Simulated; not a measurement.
**ZrB: optical spectrum with RPBE+U**

Crystal: ZrB.

```
Zr B
1.0
     0.00000    2.32500    2.32500
     2.32500    0.00000    2.32500
     2.32500    2.32500    0.00000
Zr B
1 1
Direct
  0.00000 0.00000 0.00000
  0.50000 0.50000 0.50000
```

```json
{"Program": "unnamed code", "Task": "optical spectrum", "Functional": "RPBE", "Potentials or basis": "built-in PAW", "Cutoff": "420 eV (not typed: the program's choice for these potentials)", "k mesh": "10 × 10 × 10", "Occupations": "gaussian, width 0.1 eV", "Spin": "no spin polarisation", "Hubbard terms": "Zr d U = 3 eV", "Hubbard projectors": "atomic", "Broadening": "0.1 eV", "Double counting": "fll (the default)"}
```

```
Band gap on the k mesh : none (metal or under the smearing width)
```

Levels at points of the mesh, in eV from the Fermi level:
| k point | band 6 | band 7 | band 8 | band 9 | band 10 | band 11 |
| --- | --- | --- | --- | --- | --- | --- |
| (0.00, 0.00, 0.00) | 2.12 | 2.12 | 2.12 | 3.43 | 3.43 | 3.93 |
| (0.00, 0.00, -0.50) | -3.56 | -1.64 | -1.64 | 5.93 | 5.93 | 7.55 |
| (0.00, -0.50, -0.50) | -0.91 | -0.20 | 2.65 | 2.65 | 5.27 | 7.13 |

Dielectric function (mean over the directions given):
| energy (eV) | real part | imaginary part |
| --- | --- | --- |
| 0.70 | -112.13 | 14.99 |
| 1.40 | -22.85 | 8.96 |
| 2.10 | -5.59 | 7.00 |
| 2.80 | 1.16 | 5.37 |
| 3.50 | 4.92 | 9.65 |
| 4.20 | 1.77 | 9.71 |
| 4.90 | 1.90 | 8.70 |
| 5.60 | 1.62 | 8.94 |
| 6.30 | 0.61 | 10.56 |
| 7.00 | -1.99 | 7.68 |
| 7.70 | 3.01 | 5.95 |
| 8.40 | -4.67 | 3.31 |
| 9.10 | -1.23 | 3.93 |
| 9.80 | -1.65 | 3.48 |
| 10.50 | -0.22 | 2.52 |
| 11.20 | -1.26 | 4.95 |
| 11.90 | -2.63 | 4.07 |
| 12.60 | -2.79 | 2.04 |
| 13.30 | -1.75 | 1.57 |
| 14.00 | -1.63 | 0.99 |

Eigenvalues of the final occupation matrices:
```
  site  spin  trace               eigenvalues
site 1     1   2.81  0.48 0.48 0.48 0.69 0.69
```

Run time: 24 s on 1 thread of AMD EPYC 7B13 (Zen 3) (shared host), peak memory 0.67 GiB.

Caveat: spectra need much finer meshes, so this one isn't converged; independent-particle spectra lack excitons; the intraband (Drude) part of a metal's response may be missing; U without spin polarisation on a metal has little footing; the U is typed as a test and isn't derived for this compound.
